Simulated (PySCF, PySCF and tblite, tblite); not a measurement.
# C6H13P: a path driven as rotation about a bond, and NMR exchange

Aim: the barrier and rate of rotation about a bond in C6H13P (`C=[P@@]1(C)CC[C@H]1C`), and what it does to NMR lines.

Computed with tblite 0.8.0 (tight binding) and PySCF 2.14.0 (DFT, with response routines of our own); each step states its level. Atoms count from 0 throughout.

## (1) The molecule as given

20 atoms, charge 0, multiplicity 1; geometry from: force field or distance geometry start.

Bonds of the start (Å): C0–H7 1.09, C0–H8 1.10, C0–P1 1.70, C2–H10 1.09, C2–H11 1.11, C2–H9 1.09, C3–C4 1.56, C3–H12 1.11, C3–H13 1.09, C4–C5 1.57, C4–H14 1.11, C4–H15 1.09, C5–C6 1.52, C5–H16 1.10, C6–H17 1.09, C6–H18 1.09, C6–H19 1.10, P1–C2 1.72, P1–C3 1.74, P1–C5 1.75.

## (2) GFN2-xTB relaxation, start minimum

Job settings and geometry (Å):

```
{"job": {"xc": "GFN2-xTB", "basis": "xTB", "kind": "relax"}, "charge": 0, "multiplicity": 1}
C     -1.091800     0.976700    -1.193100
P     -0.732400    -0.030600     0.132300
C     -1.824400     0.170500     1.442500
C     -0.433700    -1.625400    -0.508800
C      1.031400    -1.124300    -0.712800
C      0.996000    -0.029600     0.409900
C      1.831000     1.214100     0.170100
H     -1.440100     0.577500    -2.150100
H     -1.002600     2.070400    -1.120200
H     -1.610400    -0.496800     2.278400
H     -1.812700     1.193900     1.828400
H     -2.867000    -0.035300     1.133500
H     -0.499900    -2.447700     0.237200
H     -0.941800    -1.953500    -1.413600
H      1.181300    -0.696800    -1.723100
H      1.796600    -1.891000    -0.567200
H      1.269200    -0.457300     1.389700
H      1.597400     1.970300     0.921500
H      1.645300     1.642600    -0.809800
H      2.903300     0.982800     0.252100
```

The run is started by

```bash
$ OMP_NUM_THREADS=1 python ens_run.py task.json out
```

This one command runs the whole study; its stages follow in the order run.

Output:

```text
step      E/eV     max force
  0    -595.05325    6.823
  1    -595.65346    3.411
  2    -595.80115    0.848
  3    -595.86700    0.833
  4    -595.92985    0.520
  5    -595.95640    0.493
  6    -595.99163    0.646
  7    -596.02856    0.757
  8    -596.07283    0.732
  9    -596.11780    0.541
 10    -596.15657    0.475
 11    -596.17791    0.389
 12    -596.20009    0.366
 13    -596.21475    0.263
 14    -596.22605    0.211
 15    -596.23470    0.231
 16    -596.24222    0.321
 17    -596.24866    0.175
 18    -596.25394    0.200
 19    -596.25857    0.202
 20    -596.26390    0.248
 21    -596.27203    0.263
 22    -596.28161    0.291
 23    -596.29096    0.300
 24    -596.29900    0.207
 25    -596.30539    0.157
 26    -596.31012    0.146
 27    -596.31351    0.116
 28    -596.31572    0.094
 29    -596.31763    0.091
 30    -596.31991    0.120
 31    -596.32259    0.135
 32    -596.32516    0.117
 33    -596.32735    0.106
 34    -596.32919    0.104
 35    -596.33082    0.100
 36    -596.33217    0.085
 37    -596.33321    0.075
 38    -596.33414    0.086
 39    -596.33517    0.091
 40    -596.33632    0.089
 41    -596.33758    0.090
 42    -596.33877    0.078
 43    -596.33983    0.068
 44    -596.34084    0.082
 45    -596.34190    0.064
 46    -596.34280    0.076
 47    -596.34361    0.088
 48    -596.34444    0.075
 49    -596.34525    0.064
 50    -596.34591    0.051
 51    -596.34642    0.052
 52    -596.34681    0.050
 53    -596.34720    0.047
 54    -596.34763    0.045
 55    -596.34806    0.049
 56    -596.34843    0.044
 57    -596.34878    0.040
 58    -596.34918    0.058
 59    -596.34974    0.064
 60    -596.35049    0.085
 61    -596.35134    0.084
 62    -596.35213    0.074
 63    -596.35282    0.063
 64    -596.35343    0.050
 65    -596.35390    0.053
 66    -596.35422    0.035
 67    -596.35442    0.030
 68    -596.35456    0.027
 69    -596.35468    0.021
 70    -596.35478    0.022
 71    -596.35486    0.021
 72    -596.35491    0.021
 73    -596.35496    0.016
 74    -596.35499    0.013
 75    -596.35502    0.012
 76    -596.35505    0.019
 77    -596.35510    0.020
 78    -596.35516    0.021
 79    -596.35522    0.022
 80    -596.35528    0.018
 81    -596.35534    0.020
 82    -596.35542    0.020
 83    -596.35550    0.017
 84    -596.35556    0.019
 85    -596.35561    0.019
 86    -596.35566    0.016
 87    -596.35572    0.015
 88    -596.35577    0.011
 89    -596.35579    0.007
 90    -596.35580    0.007
 91    -596.35581    0.007
 92    -596.35582    0.007
 93    -596.35583    0.010
 94    -596.35585    0.012
 95    -596.35587    0.010
 96    -596.35588    0.009
 97    -596.35589    0.009
 98    -596.35590    0.007
 99    -596.35591    0.008
100    -596.35592    0.009
101    -596.35594    0.010
102    -596.35595    0.007
103    -596.35595    0.006
104    -596.35596    0.006
105    -596.35596    0.006
106    -596.35597    0.005
107    -596.35597    0.004
108    -596.35597    0.004
109    -596.35598    0.004
110    -596.35598    0.003
111    -596.35598    0.003
```

Gain 1.303 eV; displacement 0.32 Å root mean square.

## (3) Relaxed scan, rotation

Job settings and geometry (Å):

```
{"job": {"xc": "GFN2-xTB", "basis": "xTB", "coordinate": [["t", [2, 1, 0, 7], 0.16666666666666666], ["t", [2, 1, 0, 8], 0.16666666666666666], ["t", [3, 1, 0, 7], 0.16666666666666666], ["t", [3, 1, 0, 8], 0.16666666666666666], ["t", [5, 1, 0, 7], 0.16666666666666666], ["t", [5, 1, 0, 8], 0.16666666666666666]], "kind": "drive"}, "charge": 0, "multiplicity": 1}
C     -1.012143     1.156706    -1.473962
P     -0.821275     0.159191    -0.102571
C     -1.805034    -0.000142     1.498884
C     -0.398542    -1.562979    -0.597598
C      1.100850    -1.219514    -0.463613
C      0.961404     0.044691     0.415195
C      1.865563     1.203542     0.052632
H     -1.953702     0.912773    -1.970282
H     -1.009702     2.207823    -1.178068
H     -1.385987    -0.740950     2.174945
H     -1.817772     0.975539     1.985536
H     -2.828945    -0.273572     1.241929
H     -0.727742    -2.311939     0.122770
H     -0.714891    -1.850040    -1.598136
H      1.514591    -0.951646    -1.434450
H      1.711952    -2.011144    -0.028976
H      1.052494    -0.204762     1.476581
H      1.709571     2.040900     0.730342
H      1.642817     1.532166    -0.960509
H      2.911344     0.904036     0.106315
```

Output:

```text
point  coordinate     E/eV
  0     11.100     -596.33689
  1     26.000     -596.29541
  2     41.300     -596.25428
  3     56.800     -596.25960
  4     72.200     -596.32804
  5     87.300     -596.42745
  6    101.800     -596.49513
  7    116.300     -596.51066
  8    130.800     -596.46346
  9    145.400     -596.36821
 10    160.400     -596.24697
 11    176.100     -596.15619
```

The highest point is number 11, 4.2 kcal/mol above the first.

## (4) Nudged elastic band, leg 1

The job, as its differences from that of step 3:

```diff
@@ -1,2 +1,2 @@
-{"job": {"xc": "GFN2-xTB", "basis": "xTB", "coordinate": [["t", [2, 1, 0, 7], 0.16666666666666666], ["t", [2, 1, 0, 8], 0.16666666666666666], ["t", [3, 1, 0, 7], 0.16666666666666666], ["t", [3, 1, 0, 8], 0.16666666666666666], ["t", [5, 1, 0, 7], 0.16666666666666666], ["t", [5, 1, 0, 8], 0.16666666666666666]], "kind": "drive"}, "charge": 0, "multiplicity": 1}
+{"job": {"xc": "GFN2-xTB", "basis": "xTB", "kind": "neb"}, "charge": 0, "multiplicity": 1}
 C     -1.012143     1.156706    -1.473962
```

Output:

```text
image   E - E0 / eV
  0       0.0000
  1       0.1050
  2       0.0415
  3      -0.1310
  4      -0.1580
  5      -0.1856
  6      -0.2111
```

The highest point is number 1, 2.4 kcal/mol above the first.

## (5) Saddle search, leg 1

Job settings and geometry (Å):

```
{"job": {"xc": "GFN2-xTB", "basis": "xTB", "kind": "saddle"}, "charge": 0, "multiplicity": 1}
C     -1.236302     1.120676    -1.423886
P     -0.802062     0.169916    -0.082609
C     -1.873988    -0.039737     1.417445
C     -0.355604    -1.600139    -0.533528
C      1.137772    -1.225482    -0.458782
C      0.997310     0.055216     0.388933
C      1.892557     1.221674     0.026423
H     -2.281315     1.415731    -1.376882
H     -0.582243     1.979328    -1.533271
H     -1.508834    -0.827914     2.071008
H     -1.926953     0.905709     1.956358
H     -2.870670    -0.295616     1.055778
H     -0.634479    -2.341190     0.215850
H     -0.687551    -1.938494    -1.513572
H      1.519911    -0.977707    -1.448596
H      1.778760    -1.990916    -0.020272
H      1.082309    -0.172761     1.456084
H      1.674351     2.081891     0.657448
H      1.737109     1.507192    -1.011957
H      2.939921     0.952622     0.158027
```

Output:

```text
step      E/eV     max force
  0    -596.25096   0.0285
  1    -596.24972   0.0634
  2    -596.25011   0.0182
  3    -596.24986   0.0222
  4    -596.24981   0.0388
  5    -596.24991   0.0028
lowest wavenumbers (cm-1): -259.6 48.4 133.8 152.0 181.7 215.7
```

Point group C1; 1 imaginary mode, 260i cm⁻¹, carried by H8, H7, C0. Steps downhill from it reached both ends.

## (6) Shieldings, start: PBE0/pcSseg-1

Job settings and geometry (Å):

```
{"job": {"kind": "nmr", "xc": "PBE0", "basis": "pcSseg-1", "pop": false}, "charge": 0, "multiplicity": 1}
C     -1.012143     1.156706    -1.473962
P     -0.821275     0.159191    -0.102571
C     -1.805034    -0.000142     1.498884
C     -0.398542    -1.562979    -0.597598
C      1.100850    -1.219514    -0.463613
C      0.961404     0.044691     0.415195
C      1.865563     1.203542     0.052632
H     -1.953702     0.912773    -1.970282
H     -1.009702     2.207823    -1.178068
H     -1.385987    -0.740950     2.174945
H     -1.817772     0.975539     1.985536
H     -2.828945    -0.273572     1.241929
H     -0.727742    -2.311939     0.122770
H     -0.714891    -1.850040    -1.598136
H      1.514591    -0.951646    -1.434450
H      1.711952    -2.011144    -0.028976
H      1.052494    -0.204762     1.476581
H      1.709571     2.040900     0.730342
H      1.642817     1.532166    -0.960509
H      2.911344     0.904036     0.106315
```

Output:

```text
coarse grid: 16200 points
cycle   1  E = -577.1363633065  dE =  7.867e-01  |g| = 5.882e-01  |ddm| = 3.940e+00
cycle   2  E = -577.0652893174  dE =  7.107e-02  |g| = 7.623e-01  |ddm| = 1.887e+00
cycle   3  E = -577.2254289381  dE = -1.601e-01  |g| = 1.263e-01  |ddm| = 1.358e+00
cycle   4  E = -577.2298108092  dE = -4.382e-03  |g| = 2.608e-02  |ddm| = 1.975e-01
cycle   5  E = -577.2299784583  dE = -1.676e-04  |g| = 6.149e-03  |ddm| = 2.983e-02
cycle   6  E = -577.2299864225  dE = -7.964e-06  |g| = 2.534e-03  |ddm| = 9.438e-03
final grid: 149016 points
cycle   7  E = -577.2747108202  dE = -4.337e-05  |g| = 1.106e-02  |ddm| = 3.747e-02
cycle   8  E = -577.2746935102  dE =  1.731e-05  |g| = 1.385e-02  |ddm| = 2.261e-02
cycle   9  E = -577.2747422617  dE = -4.875e-05  |g| = 1.115e-03  |ddm| = 1.348e-02
cycle  10  E = -577.2747425696  dE = -3.079e-07  |g| = 2.307e-04  |ddm| = 1.425e-03
cycle  11  E = -577.2747425822  dE = -1.258e-08  |g| = 7.306e-05  |ddm| = 2.823e-04
cycle  12  E = -577.2747425833  dE = -1.117e-09  |g| = 3.587e-05  |ddm| = 1.351e-04
cycle  13  E = -577.2747425837  dE = -3.511e-10  |g| = 4.194e-06  |ddm| = 5.873e-05
converged SCF energy = -577.2747425837

GIAO shielding tensors (ppm)
atom      isotropic    diamagn.    paramagn.     s11        s22        s33       span
  0 C      195.760     252.166     -56.406    182.822    188.662    215.794     32.972
  1 P      300.963     965.929    -664.966    248.453    266.029    388.407    139.953
  2 C      154.304     256.043    -101.739    133.372    143.217    186.324     52.952
  3 C      160.782     256.494     -95.712    142.650    162.147    177.548     34.898
  4 C      157.141     251.144     -94.003    142.494    149.157    179.773     37.279
  5 C      149.159     255.438    -106.280    134.850    146.878    165.749     30.900
  6 C      171.083     245.792     -74.710    157.414    165.261    190.572     33.158
  7 H       31.969      29.978       1.990     26.385     29.407     40.114     13.729
  8 H       32.216      30.943       1.273     26.859     29.497     40.292     13.433
  9 H       29.944      32.685      -2.740     25.893     28.739     35.202      9.309
 10 H       30.453      31.198      -0.745     27.558     28.366     35.435      7.876
 11 H       30.412      30.334       0.079     27.472     27.975     35.790      8.318
 12 H       29.847      32.994      -3.147     27.100     27.526     34.914      7.815
 13 H       29.872      31.664      -1.792     26.548     27.129     35.940      9.393
 14 H       29.372      32.119      -2.747     26.497     27.775     33.843      7.346
 15 H       29.267      31.530      -2.263     25.222     26.786     35.793     10.572
 16 H       29.561      34.699      -5.138     26.357     29.259     33.068      6.712
 17 H       30.815      30.151       0.664     26.251     28.004     38.191     11.940
 18 H       29.518      30.261      -0.742     24.582     30.559     33.414      8.832
 19 H       30.825      29.118       1.707     26.249     28.168     38.058     11.809
```

It took 30 s on 1 thread of Intel Xeon Platinum 8488C, shared host; peak memory 0.87 GiB.

This run: HOMO -5.27 eV, LUMO 0.84 eV; dipole 3.09 D.

[end of part 1 of 2]
